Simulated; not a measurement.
# InTeO2: a trial structure relaxed

Where does this trial cell of InTeO2 go when cell and atoms are let free?

Method: DFT PBE, scalar-relativistic, plane waves, PAW.

2 further runs of the same task are left out: 1 that didn't finish, 1 set aside as unsound or not needed.

## 1. The starting structure

It takes space group Cmmm (No. 65, orthorhombic). The conventional cell has a = 4.919 Å, b = 7.457 Å, c = 4.143 Å, α = 90.00°, β = 90.00°, γ = 90.00°. Around In (site symmetry mmm) lie 4 O at 2.23 Å and 2 Te at 2.46 Å. Te (site symmetry mmm) has 4 O at 2.23 Å and 2 In at 2.46 Å in its first shell of neighbours. O (site symmetry 2/m) is surrounded by 2 In at 2.23 Å and 2 Te at 2.23 Å.

Structure file:

```
CELL_PARAMETERS angstrom
2.45945 -3.72859 0.00000
2.45945 3.72859 0.00000
0.00000 0.00000 4.14269
ATOMIC_POSITIONS crystal
In 0.50000 0.50000 0.00000
Te 0.00000 0.00000 0.00000
O 0.00000 0.50000 0.00000
O 0.50000 0.00000 0.00000
```

The cell is invented: random cell by space group and Wyckoff sites (Cmmm, No. 65). Lengths come from tabulated atomic sizes and are only a guess.

## 2. The guess as it stands, on a coarse mesh

input.yaml reads:

```yaml
crystal:
  lattice:
    - [2.45945389, -3.72858675, 0.0]
    - [2.45945389, 3.72858675, 0.0]
    - [0.0, 0.0, 4.14268542]
  atoms:
    - { symbol: In, position: [0.5, 0.5, 0.0] }
    - { symbol: Te, position: [0.0, 0.0, 0.0] }
    - { symbol: O, position: [0.0, 0.5, 0.0] }
    - { symbol: O, position: [0.5, 0.0, 0.0] }
basis:
  ecutwfc: 420
kpoints:
  mp_grid: { grid: [4, 4, 4] }
hamiltonian:
  xc: pbe
scf:
  occupations: { method: gaussian, width: 0.1 }
  lower_state_search: "off"
output:
  forces: true
  stress: true
  eigenvalues: true
```

Command:

```sh
$ dft run input.yaml --threads 1 --pin off --max-ram 2560MiB --backend cpu --events-out ev --progress --plain --runs-dir out
```

Output, cut to the lines that bear on the results:

```text
[...]
SCF converged after 7 iterations
Free energy (F): -13706.069033 eV
[...]
E sigma→0 (E₀):  -13706.062961 eV
Entropy (-TS):   -0.012144 eV (-3.036 meV/atom)
Fermi energy:    8.235347 eV
[...]
--- Forces (eV/Å), atoms counted from 1 ---
  atom   1  In     0.00000000     0.00000000     0.00000000
  atom   2  Te     0.00000000     0.00000000     0.00000000
  atom   3  O      0.00000000     0.00000000     0.00000000
  atom   4  O      0.00000000     0.00000000     0.00000000
[...]
--- Stress (GPa, compression-positive) ---
       68.182855       0.000000       0.000000
        0.000000       5.297557       0.000000
        0.000000       0.000000      -1.404761
  P = ⅓ Tr σ = 24.0252 GPa (240.252 kbar)
--- Band table (eV; the first three rows and the last of 21) ---
  k-point 0: bands = ["-29.6478", "-29.5968", "-29.3562", "-29.3499", "-29.2922", "-11.3414", "-9.6136", "-7.1939", "-6.6913", "-6.3193", "-6.2182", "-5.5409", "-1.0197", "0.5724", "0.8187", "2.6816", "3.8284", "6.3363", "6.4334", "7.3866", "9.2248", "10.0533", "12.2038", "14.8367", "14.9531"]
[...]
```

Run time: 5.6 s. Hardware: 1 thread of Intel Xeon at 2.50GHz (Skylake/Cascade Lake), shared host; peak memory 0.38 GiB.

From the probe: pressure 24.0 GPa, largest force 0.00 eV/Å, gap on this mesh none (metal). A guess like this is first relaxed loosely on the coarse mesh.

## 3. Coarse relaxation

Changes to input.yaml since step 2:

```diff
@@ -23 +23,6 @@
   eigenvalues: true
+relax:
+  adjacent_minimum: "off"
+  f_tol: 0.04
+  max_steps: 70
+  cell: { stress_tol: 0.4 }
```

Command:

```sh
$ dft run input.yaml --threads 1 --pin off --max-ram 2560MiB --backend cpu --events-out ev --progress --plain --runs-dir out
```

Output:

```text
Warning: RAYON_NUM_THREADS=1 ignored (pool sized by the plan → 1); use --threads N
Engine: dft, x86_64-unknown-linux-gnu
Pseudopotentials: kind: paw
Pseudopotential: In, paw, valence charge 13, recommended cutoff 420 eV (normal), In.paw
Pseudopotential: Te, paw, valence charge 16, recommended cutoff 420 eV (normal), Te.paw
Pseudopotential: O, paw, valence charge 6, recommended cutoff 420 eV (normal), O.paw
Functional definition: PBE
  parameter kappa = 0.804
  parameter beta = 0.06672455060314922
  exchange = pbe_x(kappa = kappa, mu = beta*pi^2/3)
  correlation = pbe_c(beta = beta)
Crystal: 4 atoms, lattice volume = 75.979 Å³
Basis set: ecut = 420 eV, 1509 PW (Γ), exchange–correlation on 60×60×60 points (8 copies of the dense FFT grid, shifted against one another)
Bands: 25, of which v1, the nominal top of the filled ones, is band 21 counted from 1 (20 counted from 0)
Symmetry: 8 space group operations
Space group: Cmmm (ITA 65), of the structure as read, at distance tolerance 4.2e-5 Å
k-points: 21 of 64
Non-local potential: In, projectors of the file, l = 0: 2, l = 1: 2, l = 2: 2, l = 3: 2
Non-local potential: Te, projectors of the file, l = 0: 2, l = 1: 2, l = 2: 2, l = 3: 2
Non-local potential: O, projectors of the file, l = 0: 2, l = 1: 2, l = 2: 1
PAW form: soft (Blöchl's): semilocal exchange-correlation on the pseudo side does not see the compensation charge
PAW one-centre angular grid: In, 590 points (default); XC on 64 Gauss nodes
PAW one-centre angular grid: Te, 590 points (default); XC on 64 Gauss nodes
PAW one-centre angular grid: O, 110 points (default); XC on 64 Gauss nodes
Initial density: superposition of atomic densities (neutral atoms: chi_scale 0, normalization atom), corrected by the library's trained network
Initial wavefunctions: pseudopotential atomic-orbital guess
Functional: x = pbe(κ = 0.804, μ = 0.2195149727645171), c = pbe(β = 0.06672455060314922)
SCF iter   1: F=—  HF=-13706.073499 eV  |F-HF|=—  |Δ(HF+E_count)|=         —  Δρ=7.82e-3  dr2=3.24e-2  ethr=1.77e-3  ⟨swp⟩=6.3  Hψ=2606  notcnv=0
preconditioner: auto → LDOS  [metal: Δε(μ)=0.075 eV  Ē_g=13.531 eV  σ=0.100 eV  W_gap=0.40  n_scr=20 (ndim 8)  ℏωp=23.7 eV  f_vac=0.176  D(μ)=2.35/eV (n_scr^D=20)  β→1.0]
SCF iter   2: F=—  HF=-13706.071108 eV  |F-HF|=—  |Δ(HF+E_count)|=   2.39e-3  Δρ=2.91e-3  dr2=5.13e-3  ethr=7.90e-5  ⟨swp⟩=2.0  Hψ=1204  notcnv=0  defer=3
SCF iter   3: F=—  HF=-13706.069481 eV  |F-HF|=—  |Δ(HF+E_count)|=   1.63e-3  Δρ=1.36e-3  dr2=1.72e-3  ethr=1.25e-5  ⟨swp⟩=2.0  Hψ=941  notcnv=0  defer=3
SCF iter   4: F=—  HF=-13706.069216 eV  |F-HF|=—  |Δ(HF+E_count)|=   2.65e-4  Δρ=7.75e-4  dr2=5.25e-4  ethr=4.21e-6  ⟨swp⟩=2.0  Hψ=691  notcnv=0  defer=3
SCF iter   5: F=—  HF=-13706.069113 eV  |F-HF|=—  |Δ(HF+E_count)|=   1.02e-4  Δρ=2.19e-4  dr2=5.15e-5  ethr=1.28e-6  ⟨swp⟩=1.7  Hψ=609  notcnv=0  defer=3
SCF iter   6: F=—  HF=-13706.069033 eV  |F-HF|=—  |Δ(HF+E_count)|=   8.08e-5  Δρ=4.40e-5  dr2=1.97e-6  ethr=1.26e-7  ⟨swp⟩=2.2  Hψ=678  notcnv=0  defer=3
SCF iter   7: F=-13706.069033 eV  HF=-13706.069033 eV  |F-HF|=5.81e-9  |Δ(HF+E_count)|=   4.19e-9  Δρ=6.76e-6  dr2=4.06e-8  ethr=2.44e-10  ⟨swp⟩=5.8  Hψ=2889  notcnv=0
SCF 1 converged in 7 iterations: F = -13706.069033 eV  dr2 = 4.06e-8
relax step   1: F+E_penalty+E_count = -13706.06903263 eV  Δ(F+E_penalty+E_count) = +0.000e0 eV  max|allowed force component| = 4.733e-30 eV/Å  Δτ_max = 0.0000 Å  P = +24.025 GPa  Ω = 75.979 Å³  (7 SCF iters, dr2 threshold 1.00e-7 eV, accepted)
Crystal: 4 atoms, lattice volume = 79.553 Å³
Basis set: ecut = 420 eV, 1569 PW (Γ), exchange–correlation on 60×60×60 points (8 copies of the dense FFT grid, shifted against one another)
Initial density: handed on by an earlier stage of this run
Initial wavefunctions: those handed on with the density
iter 1 solved again at ethr=8.57e-5 eV; its pass at ethr=3.10e-3 eV (dr2=3.51e-2 eV) is discarded
SCF iter   1: F=—  HF=-13707.339607 eV  |F-HF|=—  |Δ(HF+E_count)|=         —  Δρ=7.30e-3  dr2=3.60e-2  ethr=8.57e-5  ⟨swp⟩=1.5  Hψ=3049  notcnv=0
preconditioner: auto → LDOS  [metal: Δε(μ)=0.051 eV  Ē_g=13.140 eV  σ=0.100 eV  W_gap=0.28  n_scr=22 (ndim 8)  ℏωp=23.2 eV  f_vac=0.168  D(μ)=2.30/eV (n_scr^D=20)  β→1.0]
SCF iter   2: F=—  HF=-13707.331061 eV  |F-HF|=—  |Δ(HF+E_count)|=   8.55e-3  Δρ=2.54e-3  dr2=2.62e-3  ethr=8.57e-5  ⟨swp⟩=2.0  Hψ=939  notcnv=0
SCF iter   3: F=—  HF=-13707.330759 eV  |F-HF|=—  |Δ(HF+E_count)|=   3.01e-4  Δρ=5.67e-4  dr2=2.09e-4  ethr=6.39e-6  ⟨swp⟩=2.0  Hψ=850  notcnv=0
SCF iter   4: F=—  HF=-13707.330625 eV  |F-HF|=—  |Δ(HF+E_count)|=   1.35e-4  Δρ=1.57e-4  dr2=2.33e-5  ethr=5.10e-7  ⟨swp⟩=2.0  Hψ=805  notcnv=0
SCF iter   5: F=—  HF=-13707.330620 eV  |F-HF|=—  |Δ(HF+E_count)|=   4.50e-6  Δρ=4.46e-5  dr2=2.27e-6  ethr=5.69e-8  ⟨swp⟩=2.0  Hψ=797  notcnv=0
SCF iter   6: F=-13707.330620 eV  HF=-13707.330620 eV  |F-HF|=2.00e-7  |Δ(HF+E_count)|=   3.82e-9  Δρ=1.65e-5  dr2=3.36e-7  ethr=9.76e-10  ⟨swp⟩=7.0  Hψ=2381  notcnv=0
SCF 2 converged in 6 iterations: F = -13707.330620 eV  dr2 = 3.36e-7
relax step   2: F+E_penalty+E_count = -13707.33061986 eV  Δ(F+E_penalty+E_count) = -1.262e0 eV  max|allowed force component| = 1.026e-29 eV/Å  Δτ_max = 0.0000 Å  P = +13.686 GPa  Ω = 79.553 Å³  energy of the carried Pulay correction = -8.767e-3 eV  (6 SCF iters, dr2 threshold 4.00e-7 eV, accepted)
Crystal: 4 atoms, lattice volume = 82.148 Å³
Basis set: ecut = 420 eV, 1617 PW (Γ), exchange–correlation on 60×60×60 points (8 copies of the dense FFT grid, shifted against one another)
iter 1 solved again at ethr=5.46e-5 eV; its pass at ethr=3.10e-3 eV (dr2=2.24e-2 eV) is discarded
SCF iter   1: F=—  HF=-13708.125393 eV  |F-HF|=—  |Δ(HF+E_count)|=         —  Δρ=5.86e-3  dr2=2.31e-2  ethr=5.46e-5  ⟨swp⟩=1.8  Hψ=3129  notcnv=0
preconditioner: auto → LDOS  [insulator: Δε(μ)=0.121 eV  Ē_g=12.940 eV  σ=0.100 eV  W_gap=0.52  n_scr=22 (ndim 8)  ℏωp=22.8 eV  f_vac=0.163  D(μ)=2.97/eV (n_scr^D=22)  ε∞_Penn≈4.1  β→1.0]
SCF iter   2: F=—  HF=-13708.119876 eV  |F-HF|=—  |Δ(HF+E_count)|=   5.52e-3  Δρ=1.65e-3  dr2=1.30e-3  ethr=5.46e-5  ⟨swp⟩=2.1  Hψ=877  notcnv=0
SCF iter   3: F=—  HF=-13708.119876 eV  |F-HF|=—  |Δ(HF+E_count)|=   5.41e-7  Δρ=5.22e-4  dr2=2.36e-4  ethr=3.17e-6  ⟨swp⟩=2.0  Hψ=848  notcnv=0
SCF iter   4: F=—  HF=-13708.119738 eV  |F-HF|=—  |Δ(HF+E_count)|=   1.39e-4  Δρ=1.75e-4  dr2=2.81e-5  ethr=5.76e-7  ⟨swp⟩=2.2  Hψ=718  notcnv=0
SCF iter   5: F=—  HF=-13708.119734 eV  |F-HF|=—  |Δ(HF+E_count)|=   3.98e-6  Δρ=4.93e-5  dr2=2.48e-6  ethr=6.84e-8  ⟨swp⟩=2.5  Hψ=962  notcnv=0
SCF iter   6: F=—  HF=-13708.119733 eV  |F-HF|=—  |Δ(HF+E_count)|=   1.73e-7  Δρ=2.13e-5  dr2=5.33e-7  ethr=9.76e-10  ⟨swp⟩=7.0  Hψ=2477  notcnv=0
SCF iter   7: F=-13708.119733 eV  HF=-13708.119733 eV  |F-HF|=1.56e-8  |Δ(HF+E_count)|=   1.19e-7  Δρ=4.62e-6  dr2=2.66e-8  ethr=9.76e-10  ⟨swp⟩=4.4  Hψ=1877  notcnv=0
SCF 3 converged in 7 iterations: F = -13708.119733 eV  dr2 = 2.66e-8
relax step   3: F+E_penalty+E_count = -13708.11973324 eV  Δ(F+E_penalty+E_count) = -7.891e-1 eV  max|allowed force component| = 1.065e-29 eV/Å  Δτ_max = 0.0000 Å  P = +7.094 GPa  Ω = 82.148 Å³  energy of the carried Pulay correction = -1.534e-2 eV  (7 SCF iters, dr2 threshold 4.00e-7 eV, accepted)
[... from here on, the SCF cycles and remarks between the steps are left out ...]
relax step   4: F+E_penalty+E_count = -13708.57673653 eV  Δ(F+E_penalty+E_count) = -4.570e-1 eV  max|allowed force component| = 4.457e-29 eV/Å  Δτ_max = 0.0000 Å  P = +2.882 GPa  Ω = 83.526 Å³  energy of the carried Pulay correction = -1.939e-2 eV  (6 SCF iters, dr2 threshold 4.00e-7 eV, accepted)
relax step   5: F+E_penalty+E_count = -13708.86719957 eV  Δ(F+E_penalty+E_count) = -2.905e-1 eV  max|allowed force component| = 5.167e-29 eV/Å  Δτ_max = 0.0000 Å  P = -0.318 GPa  Ω = 81.313 Å³  energy of the carried Pulay correction = -1.589e-2 eV  (7 SCF iters, dr2 threshold 4.00e-7 eV, accepted)
relax step   6: F+E_penalty+E_count = -13709.01448649 eV  Δ(F+E_penalty+E_count) = -1.473e-1 eV  max|allowed force component| = 2.682e-29 eV/Å  Δτ_max = 0.0000 Å  P = -1.256 GPa  Ω = 77.554 Å³  energy of the carried Pulay correction = -8.330e-3 eV  (6 SCF iters, dr2 threshold 4.00e-7 eV, accepted)
relax step   7: F+E_penalty+E_count = -13709.11253117 eV  Δ(F+E_penalty+E_count) = -9.804e-2 eV  max|allowed force component| = 3.944e-30 eV/Å  Δτ_max = 0.0000 Å  P = -1.165 GPa  Ω = 73.337 Å³  energy of the carried Pulay correction = +9.899e-4 eV  (6 SCF iters, dr2 threshold 4.00e-7 eV, accepted)
relax step   8: F+E_penalty+E_count = -13709.12606976 eV  Δ(F+E_penalty+E_count) = -1.354e-2 eV  max|allowed force component| = 9.466e-30 eV/Å  Δτ_max = 0.0000 Å  P = +1.918 GPa  Ω = 70.162 Å³  energy of the carried Pulay correction = +8.375e-3 eV  (6 SCF iters, dr2 threshold 4.00e-7 eV, accepted)
relax step   9: F+E_penalty+E_count = -13709.13145781 eV  Δ(F+E_penalty+E_count) = -5.388e-3 eV  max|allowed force component| = 4.418e-29 eV/Å  Δτ_max = 0.0000 Å  P = +0.132 GPa  Ω = 71.183 Å³  energy of the carried Pulay correction = +5.991e-3 eV  (5 SCF iters, dr2 threshold 4.00e-7 eV, accepted)
relax step  10: F+E_penalty+E_count = -13709.32090435 eV  Δ(F+E_penalty+E_count) = -1.894e-1 eV  max|allowed force component| = 9.466e-29 eV/Å  Δτ_max = 0.0000 Å  P = +2.739 GPa  Ω = 71.183 Å³  stress off target by 7.37e0 GPa  SCF on the basis re-selected at this cell (its energy is not comparable with the rows above)  (6 SCF iters)
relax step  11: F+E_penalty+E_count = -13709.39525755 eV  Δ(F+E_penalty+E_count) = -7.435e-2 eV  max|allowed force component| = 7.573e-29 eV/Å  Δτ_max = 0.0000 Å  P = +0.757 GPa  Ω = 72.473 Å³  energy of the carried Pulay correction = -3.283e-3 eV  (6 SCF iters, dr2 threshold 4.00e-7 eV, accepted)
relax step  12: F+E_penalty+E_count = -13709.40735253 eV  Δ(F+E_penalty+E_count) = -1.209e-2 eV  max|allowed force component| = 1.893e-29 eV/Å  Δτ_max = 0.0000 Å  P = -0.230 GPa  Ω = 72.933 Å³  energy of the carried Pulay correction = -4.671e-3 eV  (6 SCF iters, dr2 threshold 4.00e-7 eV, accepted)
relax step  13: F+E_penalty+E_count = -13709.41044767 eV  Δ(F+E_penalty+E_count) = -3.095e-3 eV  max|allowed force component| = 4.733e-30 eV/Å  Δτ_max = 0.0000 Å  P = +0.023 GPa  Ω = 72.587 Å³  energy of the carried Pulay correction = -3.744e-3 eV  (6 SCF iters, dr2 threshold 4.00e-7 eV, accepted)
relax step  14: F+E_penalty+E_count = -13709.42308938 eV  Δ(F+E_penalty+E_count) = -1.264e-2 eV  max|allowed force component| = 2.761e-30 eV/Å  Δτ_max = 0.0000 Å  P = +0.242 GPa  Ω = 72.587 Å³  stress off target by 4.74e-1 GPa  SCF on the basis re-selected at this cell (its energy is not comparable with the rows above)  (6 SCF iters)
relax step  15: F+E_penalty+E_count = -13709.42337066 eV  Δ(F+E_penalty+E_count) = -2.813e-4 eV  max|allowed force component| = 1.070e-28 eV/Å  Δτ_max = 0.0000 Å  P = +0.025 GPa  Ω = 72.761 Å³  energy of the carried Pulay correction = -4.218e-4 eV  (6 SCF iters, dr2 threshold 4.00e-7 eV, accepted)
iter 1 solved again at ethr=2.72e-8 eV; its pass at ethr=3.10e-3 eV (dr2=1.11e-5 eV) is discarded
SCF iter   1: F=—  HF=-13709.423883 eV  |F-HF|=—  |Δ(HF+E_count)|=         —  Δρ=1.13e-4  dr2=3.75e-7  ethr=2.72e-8  ⟨swp⟩=3.9  Hψ=4170  notcnv=0
preconditioner: auto → Resta (q_TF=auto, 2.480 Å⁻¹)  ε∞=4.5  [insulator: Δε(μ)=0.103 eV  Ē_g=12.884 eV  σ=0.100 eV  W_gap=0.50  n_scr=18 (ndim 8)  ℏωp=24.2 eV  f_vac=0.001  D(μ)=2.08/eV (n_scr^D=10)  ε∞_Penn≈4.5]
SCF iter   2: F=—  HF=-13709.423815 eV  |F-HF|=—  |Δ(HF+E_count)|=   6.86e-5  Δρ=5.69e-5  dr2=8.80e-8  ethr=9.14e-10  ⟨swp⟩=2.0  Hψ=851  notcnv=0
iter 3 did not close the SCF: its close was put off for the readings that it lacked (scf_convergence_deferred on its scf_iter line)
SCF iter   3: F=-13709.423847 eV  HF=-13709.423846 eV  |F-HF|=2.54e-7  |Δ(HF+E_count)|=   3.19e-5  Δρ=5.52e-6  dr2=1.74e-9  ethr=2.15e-10  ⟨swp⟩=2.0  Hψ=851  notcnv=0
iter 4 did not close the SCF: its close was put off for the readings that it lacked (scf_convergence_deferred on its scf_iter line)
SCF iter   4: F=-13709.423847 eV  HF=-13709.423847 eV  |F-HF|=1.56e-10  |Δ(HF+E_count)|=   2.55e-7  Δρ=7.48e-7  dr2=1.56e-10  ethr=4.25e-12  ⟨swp⟩=2.0  Hψ=851  notcnv=0
iter 5 did not close the SCF: its close was put off for the readings that it lacked (scf_convergence_deferred on its scf_iter line)
SCF iter   5: F=-13709.423847 eV  HF=-13709.423847 eV  |F-HF|=7.28e-12  |Δ(HF+E_count)|=  2.00e-10  Δρ=1.09e-7  dr2=3.85e-12  ethr=1.00e-12  ⟨swp⟩=1.7  Hψ=616  notcnv=0
SCF iter   6: F=-13709.423847 eV  HF=-13709.423847 eV  |F-HF|=1.82e-12  |Δ(HF+E_count)|=  5.46e-12  Δρ=1.67e-8  dr2=2.48e-13  ethr=1.00e-12  ⟨swp⟩=2.7  Hψ=1619  notcnv=0
SCF 16 converged in 6 iterations: F = -13709.423847 eV  dr2 = 2.48e-13
relax step  16: F+E_penalty+E_count = -13709.42384675 eV  Δ(F+E_penalty+E_count) = -4.761e-4 eV  max|allowed force component| = 1.074e-28 eV/Å  Δτ_max = 0.0000 Å  P = +0.028 GPa  Ω = 72.761 Å³  stress off target by 6.37e-2 GPa  SCF on the basis re-selected at this cell (its energy is not comparable with the rows above)  (6 SCF iters)
basis re-selected at this cell: Δ(F+E_penalty+E_count) = -4.761e-4 eV, ΔP = +0.002 GPa vs the last step (what re-selecting the basis moved, of the pressure what is left beyond the Pulay correction that the steps carried, after the strain that the cell walked since its last selection, with what the two solves' SCF thresholds leave and, on support functions, any second-order correction that the steps lacked; it is no measure of the basis error at this ecutwfc). This SCF's stress stands 6.37e-2 GPa from its target on what of the cell is left free (relax.cell.stress_tol is 4.00e-1 GPa) and its largest allowed force component is 1.07e-28 eV/Å (relax.f_tol is 4.00e-2 eV/Å): within both
SCF converged after 6 iterations
Free energy (F): -13709.423847 eV
Harris-Foulkes:  -13709.423847 eV  (|F-HF|=1.82e-12)
Internal energy: -13709.413429 eV  (E = F + TS)
E sigma→0 (E₀):  -13709.418638 eV
Entropy (-TS):   -0.010418 eV (-2.604 meV/atom)
Fermi energy:    9.187747 eV
--- Per-component energies (eV) ---
  E_band       = -299.167144
  E_kinetic    = 768.122875
  E_local      = -2994.398435  (includes V_loc(G=0)·N_el)
  E_nonlocal   = 153.315281
  E_hartree    = 1457.618140
  E_xc         = -485.731798
  E_vxc        = -389.692821  (∫ρ·V_xc dr)
  E_paw        = -9131.285968  (= ΣΔE_a)
  E_vpaw       = -751.754789  (= ΣTr[D̂ρ^β])
  E_aug_tail   = 0.004443  (compensation charges beyond the density's cutoff)
  E_ewald      = -3477.057967
  E_smearing   = -0.010418  (= −TS)
  E_closure    = 0.000000  (closes the sum)
  Σ components = -13709.423847   (vs F -13709.423847, Δ=0.00e0)
--- Forces (eV/Å), atoms counted from 1 ---
  atom   1  In    -0.00000000     0.00000000    -0.00000000
  atom   2  Te     0.00000000     0.00000000     0.00000000
  atom   3  O     -0.00000000     0.00000000    -0.00000000
  atom   4  O      0.00000000     0.00000000    -0.00000000
  max |Σ_I F_I| component: 1.99e-28 eV/Å
--- Stress (GPa, compression-positive) ---
        0.063705      -0.000000      -0.000000
       -0.000000      -0.012747       0.000000
       -0.000000       0.000000       0.031809
  P = ⅓ Tr σ = 0.0276 GPa (0.276 kbar)
--- Band table (eV; the first three rows and the last of 21) ---
  k-point 0: bands = ["-28.8583", "-28.8372", "-28.6117", "-28.6079", "-28.5469", "-9.9243", "-9.1118", "-5.4930", "-5.3373", "-5.3307", "-5.3284", "-4.7390", "-1.2422", "2.0179", "2.0270", "4.9112", "4.9673", "5.4901", "6.1375", "7.0454", "11.8335", "12.7050", "12.7704", "15.7909", "16.1107"]
  k-point 1: bands = ["-28.8579", "-28.8368", "-28.6158", "-28.6120", "-28.5309", "-9.8249", "-9.0639", "-5.3831", "-5.3807", "-5.3315", "-5.3166", "-4.7337", "-0.7709", "2.2291", "2.2368", "4.5422", "5.0097", "5.0635", "6.5514", "6.6609", "9.2711", "12.9870", "13.0514", "13.7546", "16.3861"]
  k-point 2: bands = ["-28.8576", "-28.8365", "-28.6199", "-28.6161", "-28.5149", "-9.7226", "-9.0151", "-5.4344", "-5.4319", "-5.3250", "-5.1328", "-4.7284", "-0.0497", "2.4535", "2.4598", "3.2131", "5.1090", "5.1606", "6.1070", "7.7613", "8.2895", "10.5151", "13.8275", "13.8957", "14.4483"]
  k-point 20: bands = ["-28.8580", "-28.8336", "-28.6201", "-28.6163", "-28.5137", "-9.0506", "-9.0417", "-5.4641", "-5.4581", "-5.4517", "-5.4494", "-5.3902", "-2.4442", "2.5269", "5.2271", "5.5620", "5.7047", "5.7169", "6.6319", "8.3453", "8.7459", "9.2129", "9.2795", "12.6872", "15.7764"]
--- Relaxed structure (13 steps of the walk, 13 accepted, 3 SCFs on fresh bases) ---
  F+E_penalty+E_count = -13709.42384675 eV   max|allowed force component| = 1.074e-28 eV/Å   (the final SCF, on the basis selected at the relaxed cell)
  cell:  # Å, volume = 72.7610 Å³
    - [3.2825005658072146, -3.30178261854143, 0.0]
    - [3.2825005658072146, 3.30178261854143, 0.0]
    - [0.0, 0.0, 3.3567205826878794]
  atoms:
    - { symbol: In, position: [0.49999999999999994, 0.49999999999999994, 0.0] }
    - { symbol: Te, position: [2.0483152674181444e-35, 1.8364569262510582e-35, 0.0] }
    - { symbol: O, position: [0.0, 0.49999999999999994, 0.0] }
    - { symbol: O, position: [0.49999999999999994, 0.0, 0.0] }
```

It took 98 s on 1 thread of Intel Xeon at 2.50GHz (Skylake/Cascade Lake), shared host; peak memory 0.4 GiB.

Step by step:

```
step  energy from step 1 (eV/cell)  largest force component (eV/Å)  pressure (GPa)  volume (Å³)
   1                        0.0000                          0.0000           24.03        75.98
   2                       -1.2616                          0.0000           13.69        79.55
   3                       -2.0507                          0.0000            7.09        82.15
   4                       -2.5077                          0.0000            2.88        83.53
   5                       -2.7982                          0.0000           -0.32        81.31
   6                       -2.9455                          0.0000           -1.26        77.55
   7                       -3.0435                          0.0000           -1.16        73.34
   8                       -3.0570                          0.0000            1.92        70.16
   9                       -3.0624                          0.0000            0.13        71.18
  10                       -3.2519                          0.0000            2.74        71.18
  11                       -3.3262                          0.0000            0.76        72.47
  12                       -3.3383                          0.0000           -0.23        72.93
  13                       -3.3414                          0.0000            0.02        72.59
  14                       -3.3541                          0.0000            0.24        72.59
  15                       -3.3543                          0.0000            0.03        72.76
  16                       -3.3548                          0.0000            0.03        72.76
```

Step 1 is the start. Steps 10, 14, 16 each repeat the geometry before them on a plane-wave basis chosen anew, so the energy can jump there without any move.

Lengths and angles in the start's conventional setting:

|  | before | after | change |
| --- | --- | --- | --- |
| a (Å) | 4.919 | 6.565 | +33.5 % |
| b (Å) | 7.457 | 6.604 | -11.4 % |
| c (Å) | 4.143 | 3.357 | -19.0 % |
| volume (Å³/atom) | 18.99 | 18.19 | -4.2 % |
| shortest distance (Å) | 2.233 | 2.328 | +4.2 % |
| space group (0.01 Å) | Cmmm | Cmmm | same |

Forces and stress were held to the start's 8 operations: a distortion of lower symmetry was not tested.

(Part 1 of 4 ends here.)
